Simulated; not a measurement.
# C: from a guess to a relaxed structure, part 2 of 3

Aim: relax a trial structure of C and see where it ends.

DFT PBE, scalar-relativistic, plane waves, PAW. Earlier steps stand in the parts before.

### 4 A loose first relaxation

input.yaml

```yaml
crystal:
  lattice:
    - [0.0, 3.06301644, 3.74235281]
    - [1.60334313, 0.0, 3.74235281]
    - [1.60334313, 3.06301644, 0.0]
  atoms:
    - { symbol: C, position: [0.87276577, 0.12723423, 0.87276577] }
    - { symbol: C, position: [0.12723423, 0.87276577, 0.12723423] }
    - { symbol: C, position: [0.85413786, 0.85413786, 0.64586214] }
    - { symbol: C, position: [0.64586214, 0.64586214, 0.85413786] }
    - { symbol: C, position: [0.14586214, 0.14586214, 0.35413786] }
    - { symbol: C, position: [0.35413786, 0.35413786, 0.14586214] }
basis:
  ecutwfc: 420
kpoints:
  mp_grid: { grid: [6, 6, 6] }
hamiltonian:
  xc: pbe
scf:
  occupations: { method: gaussian, width: 0.1 }
  lower_state_search: "off"
output:
  forces: true
  stress: true
  eigenvalues: true
relax:
  adjacent_minimum: "off"
  f_tol: 0.04
  max_steps: 70
  cell: { stress_tol: 0.4 }
```

Command:

```bash
$ dft run input.yaml --threads 1 --pin off --max-ram 2560MiB --backend cpu --events-out ev --progress --plain --runs-dir out
```

Log:

```text
Warning: RAYON_NUM_THREADS=1 ignored (pool sized by the plan → 1); use --threads N
Engine: dft, aarch64-unknown-linux-gnu
Pseudopotentials: kind: paw
Pseudopotential: C, paw, valence charge 4, recommended cutoff 420 eV (normal), C.paw
Functional definition: PBE
  parameter kappa = 0.804
  parameter beta = 0.06672455060314922
  exchange = pbe_x(kappa = kappa, mu = beta*pi^2/3)
  correlation = pbe_c(beta = beta)
Crystal: 6 atoms, lattice volume = 36.758 Å³
Basis set: ecut = 420 eV, 715 PW (Γ), exchange–correlation on 72×60×48 points (8 copies of the dense FFT grid, shifted against one another)
Bands: 18, of which v1, the nominal top of the filled ones, is band 12 counted from 1 (11 counted from 0)
Symmetry: 8 space group operations
Space group: Fmmm (ITA 69), of the structure as read, at distance tolerance 3.3e-5 Å
k-points: 46 of 216
Non-local potential: C, projectors of the file, l = 0: 2, l = 1: 2, l = 2: 1
PAW form: soft (Blöchl's): semilocal exchange-correlation on the pseudo side does not see the compensation charge
PAW one-centre angular grid: C, 110 points (default); XC on 64 Gauss nodes
Initial density: superposition of atomic densities (neutral atoms: chi_scale 0, normalization atom), corrected by the library's trained network
Initial wavefunctions: pseudopotential atomic-orbital guess
Functional: x = pbe(κ = 0.804, μ = 0.2195149727645171), c = pbe(β = 0.06672455060314922)
SCF iter   1: F=—  HF=-1490.590888 eV  |F-HF|=—  |Δ(HF+E_count)|=         —  Δρ=2.28e-2  dr2=9.64e-2  ethr=1.77e-3  ⟨swp⟩=6.0  Hψ=4284  notcnv=0  defer=2
preconditioner: auto → Kerker (q_TF=auto, 2.541 Å⁻¹)  [metal: Δε(μ)=0.020 eV  Ē_g=15.582 eV  σ=0.100 eV  W_gap=0.11  n_scr=12 (ndim 8)  ℏωp=30.0 eV  f_vac=0.000  D(μ)=1.10/eV (n_scr^D=4)]
SCF iter   2: F=—  HF=-1490.576340 eV  |F-HF|=—  |Δ(HF+E_count)|=   1.45e-2  Δρ=1.21e-2  dr2=2.55e-2  ethr=4.02e-4  ⟨swp⟩=1.0  Hψ=1196  notcnv=0  defer=3
SCF iter   3: F=—  HF=-1490.572448 eV  |F-HF|=—  |Δ(HF+E_count)|=   3.89e-3  Δρ=1.35e-3  dr2=6.54e-4  ethr=1.06e-4  ⟨swp⟩=2.6  Hψ=1351  notcnv=0  defer=3
SCF iter   4: F=—  HF=-1490.572610 eV  |F-HF|=—  |Δ(HF+E_count)|=   1.62e-4  Δρ=4.49e-4  dr2=1.12e-4  ethr=2.72e-6  ⟨swp⟩=2.4  Hψ=1334  notcnv=0  defer=3
SCF iter   5: F=—  HF=-1490.572667 eV  |F-HF|=—  |Δ(HF+E_count)|=   5.71e-5  Δρ=9.22e-5  dr2=3.52e-6  ethr=4.65e-7  ⟨swp⟩=2.2  Hψ=1220  notcnv=0  defer=3
SCF iter   6: F=—  HF=-1490.572669 eV  |F-HF|=—  |Δ(HF+E_count)|=   1.61e-6  Δρ=1.92e-5  dr2=1.17e-7  ethr=1.47e-8  ⟨swp⟩=2.1  Hψ=1318  notcnv=0  defer=4
SCF iter   7: F=-1490.572669 eV  HF=-1490.572669 eV  |F-HF|=4.69e-9  |Δ(HF+E_count)|=   8.81e-8  Δρ=3.80e-6  dr2=6.05e-9  ethr=4.17e-10  ⟨swp⟩=9.2  Hψ=3682  notcnv=0
SCF 1 converged in 7 iterations: F = -1490.572669 eV  dr2 = 6.05e-9
relax step   1: F+E_penalty+E_count = -1490.57266901 eV  Δ(F+E_penalty+E_count) = +0.000e0 eV  max|allowed force component| = 7.319e0 eV/Å  Δτ_max = 0.0000 Å  P = +48.925 GPa  Ω = 36.758 Å³  (7 SCF iters, dr2 threshold 1.00e-7 eV, accepted)
Crystal: 6 atoms, lattice volume = 39.259 Å³
Basis set: ecut = 420 eV, 767 PW (Γ), exchange–correlation on 72×60×48 points (8 copies of the dense FFT grid, shifted against one another)
Initial density: handed on by an earlier stage of this run
Initial wavefunctions: those handed on with the density
iter 1 solved again at ethr=2.89e-4 eV; its pass at ethr=3.10e-3 eV (dr2=6.93e-2 eV) is discarded
SCF iter   1: F=—  HF=-1492.064521 eV  |F-HF|=—  |Δ(HF+E_count)|=         —  Δρ=1.39e-2  dr2=6.83e-2  ethr=2.89e-4  ⟨swp⟩=1.0  Hψ=6591  notcnv=0
preconditioner: auto → Kerker (q_TF=auto, 2.513 Å⁻¹)  [metal: Δε(μ)=0.023 eV  Ē_g=15.139 eV  σ=0.100 eV  W_gap=0.13  n_scr=12 (ndim 8)  ℏωp=29.0 eV  f_vac=0.007  D(μ)=1.68/eV (n_scr^D=16)]
SCF iter   2: F=—  HF=-1492.054419 eV  |F-HF|=—  |Δ(HF+E_count)|=   1.01e-2  Δρ=8.15e-3  dr2=2.71e-2  ethr=2.84e-4  ⟨swp⟩=1.0  Hψ=828  notcnv=0
SCF iter   3: F=—  HF=-1492.048290 eV  |F-HF|=—  |Δ(HF+E_count)|=   6.13e-3  Δρ=1.53e-3  dr2=9.48e-4  ethr=1.13e-4  ⟨swp⟩=2.9  Hψ=1420  notcnv=0
SCF iter   4: F=—  HF=-1492.049018 eV  |F-HF|=—  |Δ(HF+E_count)|=   7.28e-4  Δρ=4.88e-4  dr2=1.05e-4  ethr=3.95e-6  ⟨swp⟩=2.7  Hψ=1373  notcnv=0
SCF iter   5: F=—  HF=-1492.049122 eV  |F-HF|=—  |Δ(HF+E_count)|=   1.04e-4  Δρ=1.18e-4  dr2=3.92e-6  ethr=4.37e-7  ⟨swp⟩=2.1  Hψ=1344  notcnv=0
SCF iter   6: F=-1492.049130 eV  HF=-1492.049130 eV  |F-HF|=2.89e-7  |Δ(HF+E_count)|=   7.96e-6  Δρ=2.77e-5  dr2=3.07e-7  ethr=2.50e-9  ⟨swp⟩=7.6  Hψ=4291  notcnv=0
SCF 2 converged in 6 iterations: F = -1492.049130 eV  dr2 = 3.07e-7
relax step   2: F+E_penalty+E_count = -1492.04912984 eV  Δ(F+E_penalty+E_count) = -1.476e0 eV  max|allowed force component| = 3.313e0 eV/Å  Δτ_max = 0.0522 Å  P = +20.635 GPa  Ω = 39.259 Å³  energy of the carried Pulay correction = -1.293e-2 eV  (6 SCF iters, dr2 threshold 6.00e-7 eV, accepted)
Crystal: 6 atoms, lattice volume = 40.659 Å³
Basis set: ecut = 420 eV, 785 PW (Γ), exchange–correlation on 72×60×48 points (8 copies of the dense FFT grid, shifted against one another)
iter 1 solved again at ethr=2.59e-4 eV; its pass at ethr=3.10e-3 eV (dr2=6.22e-2 eV) is discarded
SCF iter   1: F=—  HF=-1492.957982 eV  |F-HF|=—  |Δ(HF+E_count)|=         —  Δρ=1.52e-2  dr2=6.20e-2  ethr=2.59e-4  ⟨swp⟩=1.2  Hψ=6743  notcnv=0
preconditioner: auto → Kerker (q_TF=auto, 2.499 Å⁻¹)  [metal: Δε(μ)=0.054 eV  Ē_g=14.839 eV  σ=0.100 eV  W_gap=0.29  n_scr=12 (ndim 8)  ℏωp=28.5 eV  f_vac=0.004  D(μ)=2.18/eV (n_scr^D=16)]
SCF iter   2: F=—  HF=-1492.947878 eV  |F-HF|=—  |Δ(HF+E_count)|=   1.01e-2  Δρ=8.75e-3  dr2=2.19e-2  ethr=2.58e-4  ⟨swp⟩=1.0  Hψ=828  notcnv=0
SCF iter   3: F=—  HF=-1492.942856 eV  |F-HF|=—  |Δ(HF+E_count)|=   5.02e-3  Δρ=1.06e-3  dr2=5.28e-4  ethr=9.12e-5  ⟨swp⟩=2.4  Hψ=1306  notcnv=0
SCF iter   4: F=—  HF=-1492.943108 eV  |F-HF|=—  |Δ(HF+E_count)|=   2.52e-4  Δρ=2.68e-4  dr2=4.74e-5  ethr=2.20e-6  ⟨swp⟩=2.5  Hψ=1387  notcnv=0
SCF iter   5: F=—  HF=-1492.943142 eV  |F-HF|=—  |Δ(HF+E_count)|=   3.40e-5  Δρ=9.08e-5  dr2=3.46e-6  ethr=1.97e-7  ⟨swp⟩=2.2  Hψ=1319  notcnv=0
SCF iter   6: F=-1492.943147 eV  HF=-1492.943146 eV  |F-HF|=2.30e-7  |Δ(HF+E_count)|=   4.59e-6  Δρ=2.36e-5  dr2=1.73e-7  ethr=2.50e-9  ⟨swp⟩=7.7  Hψ=4322  notcnv=0
the search or the solves at the SCF's close seem to have found levels that the self-consistency loop had missed (the run counts 1). By its estimate they hold under 1e-12 electrons; where the run keeps them, the occupations were computed again with them
SCF 3 converged in 6 iterations: F = -1492.943147 eV  dr2 = 1.73e-7
relax step   3: F+E_penalty+E_count = -1492.94314650 eV  Δ(F+E_penalty+E_count) = -8.940e-1 eV  max|allowed force component| = 1.829e0 eV/Å  Δτ_max = 0.0461 Å  P = +3.020 GPa  Ω = 40.659 Å³  energy of the carried Pulay correction = -1.980e-2 eV  (6 SCF iters, dr2 threshold 6.00e-7 eV, accepted)
[... from here on, the SCF cycles and remarks between the steps are left out ...]
relax step   4: F+E_penalty+E_count = -1493.57599761 eV  Δ(F+E_penalty+E_count) = -6.329e-1 eV  max|allowed force component| = 2.919e0 eV/Å  Δτ_max = 0.0211 Å  P = +0.920 GPa  Ω = 41.139 Å³  energy of the carried Pulay correction = -2.210e-2 eV  (6 SCF iters, dr2 threshold 6.00e-7 eV, accepted)
relax step   5: F+E_penalty+E_count = -1493.79998854 eV  Δ(F+E_penalty+E_count) = -2.240e-1 eV  max|allowed force component| = 1.303e0 eV/Å  Δτ_max = 0.0429 Å  P = +4.458 GPa  Ω = 41.329 Å³  energy of the carried Pulay correction = -2.300e-2 eV  (6 SCF iters, dr2 threshold 6.00e-7 eV, accepted)
relax step   6: F+E_penalty+E_count = -1493.85339036 eV  Δ(F+E_penalty+E_count) = -5.340e-2 eV  max|allowed force component| = 2.547e-1 eV/Å  Δτ_max = 0.0130 Å  P = +1.726 GPa  Ω = 41.271 Å³  energy of the carried Pulay correction = -2.273e-2 eV  (6 SCF iters, dr2 threshold 6.00e-7 eV, accepted)
relax step   7: F+E_penalty+E_count = -1493.86833395 eV  Δ(F+E_penalty+E_count) = -1.494e-2 eV  max|allowed force component| = 1.805e-2 eV/Å  Δτ_max = 0.0014 Å  P = -0.143 GPa  Ω = 41.601 Å³  energy of the carried Pulay correction = -2.429e-2 eV  (5 SCF iters, dr2 threshold 6.00e-7 eV, accepted)
relax step   8: F+E_penalty+E_count = -1493.86848278 eV  Δ(F+E_penalty+E_count) = -1.488e-4 eV  max|allowed force component| = 7.795e-3 eV/Å  Δτ_max = 0.0002 Å  P = -0.007 GPa  Ω = 41.590 Å³  energy of the carried Pulay correction = -2.423e-2 eV  (3 SCF iters, dr2 threshold 6.00e-7 eV, accepted)
relax step   9: F+E_penalty+E_count = -1494.01784015 eV  Δ(F+E_penalty+E_count) = -1.494e-1 eV  max|allowed force component| = 3.166e-2 eV/Å  Δτ_max = 0.0000 Å  P = +3.164 GPa  Ω = 41.590 Å³  stress off target by 7.13e0 GPa  SCF on the basis re-selected at this cell (its energy is not comparable with the rows above)  (6 SCF iters)
relax step  10: F+E_penalty+E_count = -1494.02780832 eV  Δ(F+E_penalty+E_count) = -9.968e-3 eV  max|allowed force component| = 4.615e-2 eV/Å  Δτ_max = 0.0033 Å  P = +1.337 GPa  Ω = 41.953 Å³  energy of the carried Pulay correction = -1.836e-3 eV  (6 SCF iters, dr2 threshold 6.00e-7 eV, accepted)
relax step  11: F+E_penalty+E_count = -1494.02789038 eV  Δ(F+E_penalty+E_count) = -8.206e-5 eV  max|allowed force component| = 1.816e-2 eV/Å  Δτ_max = 0.0023 Å  P = -0.223 GPa  Ω = 42.223 Å³  energy of the carried Pulay correction = -3.211e-3 eV  (6 SCF iters, dr2 threshold 6.00e-7 eV, accepted)
relax step  12: F+E_penalty+E_count = -1494.03118094 eV  Δ(F+E_penalty+E_count) = -3.291e-3 eV  max|allowed force component| = 1.869e-2 eV/Å  Δτ_max = 0.0000 Å  P = -0.218 GPa  Ω = 42.223 Å³  stress off target by 4.07e-1 GPa  SCF on the basis re-selected at this cell (its energy is not comparable with the rows above)  (6 SCF iters)
relax step  13: F+E_penalty+E_count = -1494.03137469 eV  Δ(F+E_penalty+E_count) = -1.938e-4 eV  max|allowed force component| = 1.826e-3 eV/Å  Δτ_max = 0.0005 Å  P = +0.017 GPa  Ω = 42.188 Å³  energy of the carried Pulay correction = +1.460e-4 eV  (6 SCF iters, dr2 threshold 4.14e-7 eV, accepted)
iter 1 solved again at ethr=1.19e-7 eV; its pass at ethr=3.10e-3 eV (dr2=2.86e-5 eV) is discarded
SCF iter   1: F=—  HF=-1494.031298 eV  |F-HF|=—  |Δ(HF+E_count)|=         —  Δρ=5.33e-6  dr2=1.46e-9  ethr=1.19e-7  ⟨swp⟩=3.2  Hψ=6548  notcnv=0
eigensolver tolerance schedule: the retry pair's looser diagonalisation over-reported the residual by 19535.12 of it (diagonalisation noise at 3.02 of the residual, at the tolerance the schedule requests for it); recorded, not acted on — ethr = c·dr2/N_el stays at c = 1.0e-1
SCF iter   2: F=—  HF=-1494.031296 eV  |F-HF|=—  |Δ(HF+E_count)|=   1.96e-6  Δρ=2.69e-6  dr2=3.53e-10  ethr=6.10e-12  ⟨swp⟩=3.2  Hψ=1656  notcnv=0
iter 3 did not close the SCF: its close was put off for the readings that it lacked (scf_convergence_deferred on its scf_iter line)
SCF iter   3: F=-1494.031296 eV  HF=-1494.031296 eV  |F-HF|=7.28e-12  |Δ(HF+E_count)|=   1.85e-9  Δρ=3.31e-7  dr2=2.21e-11  ethr=1.47e-12  ⟨swp⟩=2.0  Hψ=1376  notcnv=0
iter 4 did not close the SCF: its close was put off for the readings that it lacked (scf_convergence_deferred on its scf_iter line)
SCF iter   4: F=-1494.031296 eV  HF=-1494.031296 eV  |F-HF|=0.00e0  |Δ(HF+E_count)|=  1.32e-11  Δρ=6.93e-8  dr2=1.32e-12  ethr=1.00e-12  ⟨swp⟩=1.0  Hψ=828  notcnv=0
iter 5 did not close the SCF: its close was put off for the readings that it lacked (scf_convergence_deferred on its scf_iter line)
SCF iter   5: F=-1494.031296 eV  HF=-1494.031296 eV  |F-HF|=0.00e0  |Δ(HF+E_count)|=    0.00e0  Δρ=2.16e-8  dr2=1.67e-13  ethr=1.00e-12  ⟨swp⟩=1.0  Hψ=828  notcnv=0
iter 6 did not close the SCF: its close was put off for the readings that it lacked (scf_convergence_deferred on its scf_iter line)
SCF iter   6: F=-1494.031296 eV  HF=-1494.031296 eV  |F-HF|=2.27e-13  |Δ(HF+E_count)|=  2.27e-13  Δρ=8.01e-9  dr2=2.11e-14  ethr=1.00e-12  ⟨swp⟩=1.0  Hψ=828  notcnv=0
SCF iter   7: F=-1494.031296 eV  HF=-1494.031296 eV  |F-HF|=4.55e-13  |Δ(HF+E_count)|=  4.55e-13  Δρ=3.66e-9  dr2=6.47e-15  ethr=1.00e-12  ⟨swp⟩=1.0  Hψ=1850  notcnv=0
SCF 14 converged in 7 iterations: F = -1494.031296 eV  dr2 = 6.47e-15
relax step  14: F+E_penalty+E_count = -1494.03129598 eV  Δ(F+E_penalty+E_count) = +7.871e-5 eV  max|allowed force component| = 1.816e-3 eV/Å  Δτ_max = 0.0000 Å  P = +0.017 GPa  Ω = 42.188 Å³  stress off target by 4.18e-2 GPa  SCF on the basis re-selected at this cell (its energy is not comparable with the rows above)  (7 SCF iters)
basis re-selected at this cell: Δ(F+E_penalty+E_count) = +7.871e-5 eV, ΔP = +0.001 GPa vs the last step (what re-selecting the basis moved, of the pressure what is left beyond the Pulay correction that the steps carried, after the strain that the cell walked since its last selection, with what the two solves' SCF thresholds leave and, on support functions, any second-order correction that the steps lacked; it is no measure of the basis error at this ecutwfc). This SCF's stress stands 4.18e-2 GPa from its target on what of the cell is left free (relax.cell.stress_tol is 4.00e-1 GPa) and its largest allowed force component is 1.82e-3 eV/Å (relax.f_tol is 4.00e-2 eV/Å): within both
SCF converged after 7 iterations
Free energy (F): -1494.031296 eV
Harris-Foulkes:  -1494.031296 eV  (|F-HF|=4.55e-13)
Internal energy: -1494.028003 eV  (E = F + TS)
E sigma→0 (E₀):  -1494.029649 eV
Entropy (-TS):   -0.003293 eV (-0.549 meV/atom)
Fermi energy:    11.065260 eV
--- Per-component energies (eV) ---
  E_band       = 28.742608
  E_kinetic    = 536.035564
  E_local      = -605.910367  (includes V_loc(G=0)·N_el)
  E_nonlocal   = 160.705477
  E_hartree    = 165.377094
  E_xc         = -286.949891
  E_vxc        = -355.755781  (∫ρ·V_xc dr)
  E_paw        = -593.050692  (= ΣΔE_a)
  E_vpaw       = -37.086522  (= ΣTr[D̂ρ^β])
  E_aug_tail   = 0.000048  (compensation charges beyond the density's cutoff)
  E_ewald      = -870.235237
  E_smearing   = -0.003293  (= −TS)
  E_closure    = 0.000000  (closes the sum)
  Σ components = -1494.031296   (vs F -1494.031296, Δ=0.00e0)
--- Forces (eV/Å), atoms counted from 1 ---
  atom   1  C      0.00000000     0.00101005     0.00000000
  atom   2  C     -0.00000000    -0.00101005    -0.00000000
  atom   3  C     -0.00000000     0.00000000     0.00181555
  atom   4  C      0.00000000     0.00000000    -0.00181555
  atom   5  C      0.00000000    -0.00000000    -0.00181555
  atom   6  C      0.00000000    -0.00000000     0.00181555
  max |Σ_I F_I| component: 5.55e-17 eV/Å
--- Stress (GPa, compression-positive) ---
        0.015602       0.000000       0.000000
        0.000000      -0.005453       0.000000
        0.000000       0.000000       0.041776
  P = ⅓ Tr σ = 0.0173 GPa (0.173 kbar)
--- Band table (eV; the first three rows and the last of 46) ---
  k-point 0: bands = ["-11.1092", "-2.8164", "-2.0068", "-1.0355", "-0.4964", "-0.2596", "0.2180", "0.5603", "4.6444", "5.0188", "8.7676", "9.5358", "12.8149", "13.3279", "15.8025", "16.1348", "17.3057", "20.7998"]
  k-point 1: bands = ["-10.7885", "-3.8460", "-3.1901", "-1.8978", "-0.3434", "0.2469", "1.0570", "2.3259", "4.6960", "5.7678", "8.2437", "9.3236", "12.3796", "14.4558", "14.9764", "16.7413", "17.4324", "19.6631"]
  k-point 2: bands = ["-9.8485", "-6.1547", "-3.7008", "-3.0335", "-0.4405", "1.8095", "1.8614", "3.9086", "5.1559", "7.2371", "7.8530", "9.3939", "11.8088", "12.5747", "16.1824", "17.0094", "17.7739", "18.2011"]
  k-point 45: bands = ["-9.5144", "-7.8018", "-3.2410", "-2.0891", "0.3544", "2.5026", "2.8759", "3.4685", "4.7918", "5.7210", "7.6892", "9.9130", "14.2121", "14.3882", "14.5251", "14.6401", "14.9273", "17.3400"]
--- Relaxed structure (11 steps of the walk, 11 accepted, 3 SCFs on fresh bases) ---
  F+E_penalty+E_count = -1494.03129598 eV   max|allowed force component| = 1.816e-3 eV/Å   (the final SCF, on the basis selected at the relaxed cell)
  cell:  # Å, volume = 42.1884 Å³
    - [6.889681151180404e-34, 3.1698182958128247, 3.4574436628769503]
    - [1.9247451011860626, -8.572035192962246e-18, 3.4574436628769503]
    - [1.9247451011860626, 3.1698182958128247, -7.015983273982633e-18]
  atoms:
    - { symbol: C, position: [0.8805976109489255, 0.11940238905107448, 0.8805976109489255] }
    - { symbol: C, position: [0.11940238905107459, 0.8805976109489254, 0.11940238905107459] }
    - { symbol: C, position: [0.8525900200923942, 0.8525900200923937, 0.6474099799076063] }
    - { symbol: C, position: [0.6474099799076063, 0.6474099799076058, 0.8525900200923942] }
    - { symbol: C, position: [0.14740997990760618, 0.14740997990760618, 0.35259002009239393] }
    - { symbol: C, position: [0.35259002009239393, 0.35259002009239393, 0.14740997990760618] }
```

Wall time 25 s (1 thread of Arm Neoverse V2, shared host); peak memory 0.31 GiB.

The steps of the relaxation:

```csv
step,energy from step 1 (eV/cell),largest force component (eV/Å),pressure (GPa),volume (Å³)
1,0.0000,7.3189,48.92,36.76
2,-1.4765,3.3134,20.63,39.26
3,-2.3705,1.8288,3.02,40.66
4,-3.0033,2.9193,0.92,41.14
5,-3.2273,1.3030,4.46,41.33
6,-3.2807,0.2547,1.73,41.27
7,-3.2957,0.0180,-0.14,41.60
8,-3.2958,0.0078,-0.01,41.59
9,-3.4452,0.0317,3.16,41.59
10,-3.4551,0.0462,1.34,41.95
11,-3.4552,0.0182,-0.22,42.22
12,-3.4585,0.0187,-0.22,42.22
13,-3.4587,0.0018,0.02,42.19
14,-3.4586,0.0018,0.02,42.19
```

Step 1 is the start. Steps 9, 12, 14 each repeat the geometry before them on a plane-wave basis chosen anew, so the energy can jump there without any move.

Lengths and angles in the start's conventional setting:

|  | before | after | change |
| --- | --- | --- | --- |
| a (Å) | 3.207 | 3.849 | +20.0 % |
| b (Å) | 6.126 | 6.340 | +3.5 % |
| c (Å) | 7.485 | 6.915 | -7.6 % |
| volume (Å³/atom) | 6.13 | 7.03 | +14.8 % |
| shortest distance (Å) | 1.549 | 1.419 | -8.4 % |
| space group (0.01 Å) | Fmmm | Fmmm | same |

Forces and stress were held to the start's 8 operations: a distortion of lower symmetry was not tested.

### 5 Spin check on a coarse mesh

input.yaml

```yaml
crystal:
  lattice:
    - [0.0, 3.1698182958, 3.4574436629]
    - [1.9247451012, 0.0, 3.4574436629]
    - [1.9247451012, 3.1698182958, 0.0]
  atoms:
    - { symbol: C, position: [0.8805976109, 0.1194023891, 0.8805976109], spin: 1.0 }
    - { symbol: C, position: [0.1194023891, 0.8805976109, 0.1194023891], spin: 1.0 }
    - { symbol: C, position: [0.8525900201, 0.8525900201, 0.6474099799], spin: 1.0 }
    - { symbol: C, position: [0.6474099799, 0.6474099799, 0.8525900201], spin: 1.0 }
    - { symbol: C, position: [0.1474099799, 0.1474099799, 0.3525900201], spin: 1.0 }
    - { symbol: C, position: [0.3525900201, 0.3525900201, 0.1474099799], spin: 1.0 }
basis:
  ecutwfc: 420
kpoints:
  mp_grid: { grid: [6, 6, 6] }
hamiltonian:
  xc: pbe
scf:
  occupations: { method: gaussian, width: 0.1 }
  lower_state_search: "off"
output:
  forces: true
  stress: true
  eigenvalues: true
  populations: true
magnetization:
  spin_polarized: true
```

Command:

```bash
$ dft run input.yaml --threads 1 --pin off --max-ram 2560MiB --backend cpu --events-out ev --progress --plain --runs-dir out
```

Log (excerpt; [...] marks lines left out):

```text
[...]
SCF converged after 15 iterations
Magnetization: 0.0000 μB (12.0000 up, 12.0000 down)
Absolute magnetization: 0.0000 μB (∫|ρ↑−ρ↓|, with the PAW one-centre terms)
Spin contamination: 0.0000 ħ² per cell (⟨S²⟩ above its minimum at these occupations)
[...]
--- Löwdin populations: 6 sites ---
  site symbol       q [e]    m [muB]
     0      C      3.9281     0.0000
     1      C      3.9281     0.0000
     2      C      3.9887    -0.0000
     3      C      3.9887    -0.0000
     4      C      3.9887    -0.0000
     5      C      3.9887    -0.0000
  spilling = 0.007870 (of n_electrons = 24.000000)
```

It took 6.6 s on 1 thread of Arm Neoverse V2, shared host; peak memory 0.32 GiB.

By site:

```
atom  Löwdin electrons
  C1              3.93
  C2              3.93
  C3              3.99
  C4              3.99
  C5              3.99
  C6              3.99
```

The Löwdin counts miss 0.19 of the 24 electrons, which the atomic orbitals do not span, so they are no charges.

The same cell is solved with trial moments on C. The largest site moment that stays is 0.00 μB and the cell's total 0.00 μB. The workflow keeps spin only above 0.25 μB on a site, so the next run goes without spin.

(Continued in part 3 of 3.)
